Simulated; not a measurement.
# C2H9ClNPSi: molecular dynamics, part 2 of 2

Purpose: to follow the molecule's vibrations and see whether its bonds hold. The start is relaxed first. Runs: 74 steps of 0.25 fs at constant energy (fourth-order Milne integrator), with velocities drawn for 500 K; 119 steps of 0.5 fs at constant energy, with velocities drawn for 200 K. SMILES of the start: CNC[SiH](P)Cl.

RKS r2SCANh-D4/STO-3G. The steps go on from the part before.

## (7) Run 2

119 steps of 0.5 fs at constant energy, with velocities drawn for 200 K, from the relaxed start.

input.yaml

```yaml
crystal:
  periodic: [false, false, false]
  atoms:
    - { symbol: C, position_ang: [0.123322, -1.999773, -0.576187] }
    - { symbol: "N", position_ang: [1.253903, -1.037699, -0.31994] }
    - { symbol: C, position_ang: [0.877459, 0.341355, -0.815937] }
    - { symbol: Si, position_ang: [-0.684314, 1.142013, -0.075107] }
    - { symbol: P, position_ang: [-0.80732, 0.726498, 2.097501] }
    - { symbol: Cl, position_ang: [-0.564677, 3.215636, -0.495254] }
    - { symbol: H, position_ang: [-0.035936, -2.07157, -1.662181] }
    - { symbol: H, position_ang: [-0.835638, -1.715269, -0.10174] }
    - { symbol: H, position_ang: [0.415135, -2.989772, -0.196436] }
    - { symbol: H, position_ang: [1.299132, -0.953919, 0.734954] }
    - { symbol: H, position_ang: [0.772876, 0.274415, -1.909499] }
    - { symbol: H, position_ang: [1.740261, 0.996526, -0.618224] }
    - { symbol: H, position_ang: [-1.884573, 0.691903, -0.747721] }
    - { symbol: H, position_ang: [0.165512, 1.689027, 2.418759] }
    - { symbol: H, position_ang: [-1.857044, 1.63983, 2.296413] }
basis:
  gaussian: { orbitals: STO-3G }
hamiltonian:
  xc: r2scanh
  dispersion: d4
md:
  timestep: 0.5
  n_steps: 119
  ensemble: nve
  temperature: 200.0
  initial_velocities: maxwell_boltzmann
  seed: 989917
```

Command:

```bash
$ dft run input.yaml --threads 1 --pin off --max-ram 2048MiB --backend cpu --events-out ev --progress --plain --runs-dir out
```

The program printed (excerpt; [...] marks lines left out):

```text
Warning: RAYON_NUM_THREADS=1 ignored (pool sized by the plan → 1); use --threads N
[...]
Functional definition: r2SCANh
[...]
707 factors; integrals over basis functions are off by at most 1.2e-5 eV
[...]
mean field -33020.48968133 eV, -1213.4806136972 hartree, gradient 7.7e-6 eV, S^2 0.000000; 0 other end points of the search recorded, 0 dependent functions left out
[...]
reference -33020.48968800 eV, -1213.4806139423 hartree; 37, 37 occupied and 14, 14 virtual orbitals, 707 factors
md step     0: t =     0.00 fs  T =   200.0 K  F+E_penalty+E_count = -33020.60879134 eV  E_kin = 0.336076 eV  conserved = -33020.27271535 eV  (22 SCF iters)
[...]
md step    14: t =     7.00 fs  T =    59.2 K  F+E_penalty+E_count = -33020.37034119 eV  E_kin = 0.099532 eV  conserved = -33020.27080921 eV  (19 SCF iters)
[...]
md step    28: t =    14.00 fs  T =   121.1 K  F+E_penalty+E_count = -33020.47509772 eV  E_kin = 0.203477 eV  conserved = -33020.27162101 eV  (20 SCF iters)
[...]
md step    42: t =    21.00 fs  T =    81.9 K  F+E_penalty+E_count = -33020.40843630 eV  E_kin = 0.137655 eV  conserved = -33020.27078152 eV  (20 SCF iters)
[...]
md step    56: t =    28.00 fs  T =   105.2 K  F+E_penalty+E_count = -33020.44867959 eV  E_kin = 0.176766 eV  conserved = -33020.27191329 eV  (20 SCF iters)
md step    57: t =    28.50 fs  T =   106.5 K  F+E_penalty+E_count = -33020.45103812 eV  E_kin = 0.179003 eV  conserved = -33020.27203482 eV  (20 SCF iters)
md step    58: t =    29.00 fs  T =   102.6 K  F+E_penalty+E_count = -33020.44429331 eV  E_kin = 0.172368 eV  conserved = -33020.27192556 eV  (20 SCF iters)
```

## (8) The output, continued: dynamics from the start

Output, continued (excerpt; [...] marks lines left out):

```text
md step    59: t =    29.50 fs  T =    94.3 K  F+E_penalty+E_count = -33020.43013788 eV  E_kin = 0.158497 eV  conserved = -33020.27164057 eV  (19 SCF iters)
[...]
md step    74: t =    37.00 fs  T =   112.9 K  F+E_penalty+E_count = -33020.46137691 eV  E_kin = 0.189663 eV  conserved = -33020.27171345 eV  (26 SCF iters)
[...]
md step    89: t =    44.50 fs  T =    74.5 K  F+E_penalty+E_count = -33020.39599457 eV  E_kin = 0.125193 eV  conserved = -33020.27080198 eV  (19 SCF iters)
[...]
md step   104: t =    52.00 fs  T =    94.3 K  F+E_penalty+E_count = -33020.43032848 eV  E_kin = 0.158506 eV  conserved = -33020.27182218 eV  (19 SCF iters)
[...]
md step   118: t =    59.00 fs  T =   136.6 K  F+E_penalty+E_count = -33020.50122390 eV  E_kin = 0.229564 eV  conserved = -33020.27166015 eV  (26 SCF iters)
[...]
Atom 5 at    -0.550378     3.236692    -0.470674 Å, force     0.092773     0.006146     0.014439 eV/Å
Atom 6 at    -0.225949    -2.043114    -1.498527 Å, force     0.206308    -0.066879     0.450270 eV/Å
Atom 7 at    -0.766883    -1.726922     0.169272 Å, force     0.105331     0.016090     0.158747 eV/Å
Atom 8 at     0.435260    -3.007368    -0.156551 Å, force     0.379769    -0.558163     0.326509 eV/Å
Atom 9 at     1.439925    -0.829496     0.670323 Å, force    -0.090983    -0.402115    -0.380786 eV/Å
Atom 10 at     0.660746     0.206085    -1.956022 Å, force    -0.102435    -0.072206    -0.850031 eV/Å
Atom 11 at     1.737378     0.994346    -0.793958 Å, force    -0.525335    -0.364860    -0.108264 eV/Å
Atom 12 at    -1.894295     0.754921    -0.792285 Å, force     0.413204     0.025650     0.311793 eV/Å
Atom 13 at    -0.135969     1.827055     2.510734 Å, force     0.324305     0.425841     0.019232 eV/Å
Atom 14 at    -2.073135     1.367321     2.184532 Å, force     0.379972    -0.232970     0.012672 eV/Å
Dipole moment:    -0.225574    -0.408103     0.306353 e Å
```

It took 12 min on 1 thread of AMD EPYC 7R43 (Zen 3), shared host; peak memory 0.18 GiB.

## (9) The trajectory

One step in 9; energies are changes from step 0:

| time (fs) | T (K) | potential energy change (meV/atom) | total energy change (meV/atom) |
| --- | --- | --- | --- |
| 0.0 | 200 | 0.0 | 0.00 |
| 4.5 | 85 | 12.9 | 0.08 |
| 9.0 | 102 | 11.1 | 0.08 |
| 13.5 | 132 | 7.7 | 0.07 |
| 18.0 | 94 | 11.9 | 0.06 |
| 22.5 | 117 | 9.3 | 0.06 |
| 27.0 | 93 | 12.1 | 0.10 |
| 31.5 | 70 | 14.6 | 0.11 |
| 36.0 | 106 | 10.6 | 0.08 |
| 40.5 | 98 | 11.5 | 0.09 |
| 45.0 | 82 | 13.3 | 0.12 |
| 49.5 | 97 | 11.7 | 0.11 |
| 54.0 | 70 | 14.7 | 0.12 |
| 58.5 | 138 | 7.0 | 0.06 |
| 59.5 | 133 | 7.6 | 0.07 |

time (fs), T (K) and a bar:
```
      0.0        200 ##############################
      2.5        114 ##########
      5.0         81 ###
      8.0         72 #
     10.5        139 ################
     13.0        140 ################
     15.5         86 ####
     18.0         94 ######
     20.5         79 ##
     23.5        131 ##############
     26.0         89 ####
     28.5        107 #########
     31.0         71 
     33.5         89 #####
     36.0        106 ########
     39.0        103 ########
     41.5         99 #######
     44.0         73 #
     46.5        120 ############
     49.0        105 ########
     51.5         96 ######
     54.5         69 
     57.0        122 ############
     59.5        133 ###############
```

## (10) Frames from the trajectory

Positions (Å) and forces (eV/Å):

```xyz
15
time_fs=8.5 T=86 dE=0.1929
C     0.112   -2.031   -0.565    1.066    0.550    1.330
N     1.278   -1.029   -0.337   -1.173   -1.509   -1.129
C     0.867    0.320   -0.802   -0.214    1.361   -0.827
Si   -0.683    1.163   -0.084   -0.440   -0.864    0.472
P    -0.808    0.720    2.091    1.359    0.368    0.073
Cl   -0.564    3.220   -0.491    0.003    0.255   -0.135
H    -0.138   -2.151   -1.618    0.343    0.104   -0.491
H    -0.808   -1.727   -0.044   -0.145    0.030    0.150
H     0.451   -2.991   -0.139   -0.181    0.023   -0.227
H     1.346   -0.922    0.706   -0.122   -0.227    0.437
H     0.745    0.378   -1.905    0.273   -0.624    0.357
H     1.732    0.947   -0.579    0.234    0.514    0.061
H    -1.900    0.657   -0.726    0.367    0.300    0.075
H     0.113    1.772    2.454   -0.567   -0.798   -0.272
H    -1.881    1.558    2.284   -0.804    0.517    0.124
15
time_fs=17.0 T=83 dE=0.1975
C     0.133   -2.034   -0.517   -0.043   -0.690   -0.195
N     1.261   -1.073   -0.373    0.409    1.114    0.524
C     0.864    0.363   -0.806   -0.192   -1.996   -1.081
Si   -0.686    1.168   -0.080   -0.001   -0.313    0.159
P    -0.806    0.717    2.084   -0.441   -0.133    0.038
Cl   -0.563    3.230   -0.489    0.052    0.234   -0.046
H    -0.043   -2.135   -1.581   -0.647   -0.044   -0.650
H    -0.784   -1.752    0.021   -0.315    0.083   -0.093
H     0.437   -3.038   -0.156    0.130    0.502    0.051
H     1.339   -1.021    0.667    0.470    0.268    0.859
H     0.823    0.213   -1.915   -0.245    0.892    0.632
H     1.696    1.022   -0.571    0.691    0.079   -0.040
H    -1.875    0.725   -0.748   -0.298   -0.118   -0.149
H     0.045    1.762    2.457    0.057    0.218    0.033
H    -1.982    1.487    2.275    0.375   -0.097   -0.043
15
time_fs=25.5 T=95 dE=0.1778
C     0.133   -2.045   -0.502    0.051   -0.171    0.579
N     1.260   -1.073   -0.366   -0.250    1.015   -1.692
C     0.877    0.344   -0.823   -0.455   -0.539   -0.791
Si   -0.692    1.163   -0.074    0.523    0.053   -0.223
P    -0.806    0.712    2.078   -1.408   -0.408    0.135
Cl   -0.561    3.243   -0.488    0.071   -0.076    0.058
H    -0.153   -2.124   -1.551    0.281   -0.266   -0.538
H    -0.808   -1.774    0.015    0.131    0.006    0.432
H     0.513   -3.016   -0.110   -0.484    0.359   -0.353
H     1.493   -1.008    0.643   -0.071    0.147    0.889
H     0.762    0.391   -1.946    0.100   -0.610    1.040
H     1.752    0.963   -0.629    0.325    0.339    0.343
H    -1.885    0.773   -0.784   -0.105   -0.215    0.003
H    -0.041    1.791    2.447    0.611    0.779    0.223
H    -2.023    1.449    2.264    0.680   -0.415   -0.104
15
time_fs=34.0 T=92 dE=0.1820
C     0.118   -2.047   -0.490    1.144   -0.226    0.815
N     1.265   -1.035   -0.383   -0.511   -1.798   -0.711
C     0.888    0.312   -0.828   -1.189    1.109   -0.820
Si   -0.690    1.158   -0.075    0.082   -0.123   -0.619
P    -0.811    0.706    2.078    0.682    0.358    0.322
Cl   -0.558    3.255   -0.485   -0.002   -0.424    0.094
H    -0.140   -2.196   -1.548   -0.294    0.416    0.017
H    -0.755   -1.789    0.143   -0.134    0.119   -0.452
H     0.479   -3.037   -0.127    0.052    0.591   -0.084
H     1.503   -0.938    0.623   -0.040   -0.216    0.848
H     0.718    0.300   -1.934    0.430   -0.027    0.619
H     1.763    0.928   -0.599    0.101    0.406   -0.264
H    -1.900    0.720   -0.782    0.413    0.126    0.263
H    -0.063    1.869    2.432   -0.234   -0.549   -0.086
H    -2.010    1.385    2.244   -0.501    0.238    0.058
15
time_fs=42.5 T=92 dE=0.1833
C     0.139   -2.033   -0.460   -1.118    0.007   -1.003
N     1.262   -1.058   -0.395    0.493    0.485    0.799
C     0.858    0.336   -0.843    0.437   -0.436   -0.471
Si   -0.678    1.153   -0.086    0.017    0.194    0.025
P    -0.817    0.702    2.083    1.119    0.304    0.021
Cl   -0.555    3.259   -0.481   -0.050   -0.592    0.064
H    -0.213   -2.092   -1.509    0.337   -0.347    0.168
H    -0.769   -1.746    0.114    0.327   -0.173    0.290
H     0.526   -3.009   -0.115   -0.299    0.178   -0.129
H     1.389   -0.992    0.644    0.508    0.274    0.509
H     0.806    0.194   -1.929   -0.603    0.535   -0.269
H     1.717    1.013   -0.694    0.074   -0.288    0.217
H    -1.865    0.669   -0.739   -0.242    0.067   -0.178
H    -0.069    1.872    2.445   -0.494   -0.633   -0.100
H    -2.040    1.335    2.225   -0.505    0.424    0.056
15
time_fs=51.0 T=95 dE=0.1781
C     0.123   -2.014   -0.460   -0.116   -0.339    0.143
N     1.282   -1.065   -0.363   -0.295    1.364   -1.297
C     0.842    0.342   -0.886    1.047   -0.409    1.582
Si   -0.669    1.151   -0.097   -0.051    0.343    0.851
P    -0.818    0.700    2.086   -1.118   -0.232   -0.398
Cl   -0.552    3.251   -0.476   -0.015   -0.399    0.017
H    -0.201   -2.119   -1.518    0.014    0.304    0.559
H    -0.720   -1.753    0.211   -0.174    0.069   -0.409
H     0.482   -2.994   -0.129    0.107   -0.301    0.035
H     1.463   -0.934    0.674   -0.239    0.102   -0.058
H     0.638    0.344   -1.951    0.300   -0.617   -0.718
H     1.730    0.986   -0.712   -0.358   -0.137   -0.215
H    -1.869    0.697   -0.745   -0.230   -0.025   -0.183
H    -0.140    1.828    2.498    0.490    0.658    0.146
H    -2.080    1.369    2.204    0.638   -0.382   -0.054
15
time_fs=59.5 T=133 dE=0.1134
C     0.110   -2.014   -0.439    0.101    1.516   -0.996
N     1.290   -1.018   -0.374   -0.507   -0.944    0.798
C     0.855    0.317   -0.899    0.356    1.015    0.662
Si   -0.666    1.155   -0.093   -0.394   -0.154   -0.138
P    -0.823    0.698    2.085   -0.739   -0.210   -0.280
Cl   -0.550    3.237   -0.471    0.093    0.006    0.014
H    -0.226   -2.043   -1.498    0.206   -0.067    0.450
H    -0.767   -1.727    0.169    0.105    0.016    0.159
H     0.435   -3.007   -0.157    0.380   -0.558    0.327
H     1.440   -0.830    0.670   -0.091   -0.402   -0.381
H     0.661    0.206   -1.956   -0.102   -0.072   -0.850
H     1.737    0.994   -0.794   -0.525   -0.365   -0.108
H    -1.894    0.755   -0.792    0.413    0.026    0.312
H    -0.136    1.827    2.511    0.324    0.426    0.019
H    -2.073    1.367    2.184    0.380   -0.233    0.013
```

Reading of run 2. The temperature starts at 200 K and averages 98 K in the second half, where it ranges from 69 to 138 K; a mean near half the start is what vibrations about a minimum give, since they share energy equally between motion and strain. The total energy strays from its start by at most 0.13 meV/atom, 1.1 % of the mean kinetic energy, so a step of 0.5 fs is short enough over this time. The bonding pattern survives the run.

## (11) Outcome

What follows sums up all 2 parts.

| quantity | value |
| --- | --- |
| relaxation of the start | 13 moves, 0.880 eV lower |
| run 1: length | 74 steps of 0.25 fs |
| run 1: temperature, first and last step | 500 and 241 K |
| run 1: temperature, second half | mean 259 K, from 225 to 297 K |
| run 1: potential energy, second half | +27 meV/atom from this run's first step |
| run 1: largest change of the total energy | 0.00 meV/atom |
| run 1: bonds formed or broken | 0 |
| run 2: length | 119 steps of 0.5 fs |
| run 2: temperature, first and last step | 200 and 133 K |
| run 2: temperature, second half | mean 98 K, from 69 to 138 K |
| run 2: potential energy, second half | +11 meV/atom from this run's first step |
| run 2: largest change of the total energy | 0.13 meV/atom |
| run 2: bonds formed or broken | 0 |

Mean temperatures of the second halves: 259 K, 98 K. No bond formed or broke in any run. A run of 60 fs with 15 atoms shows the motion but fixes no equilibrium value. The nuclei move classically, without zero-point motion, which matters most for hydrogen. In so small a basis the energies are only a sketch.
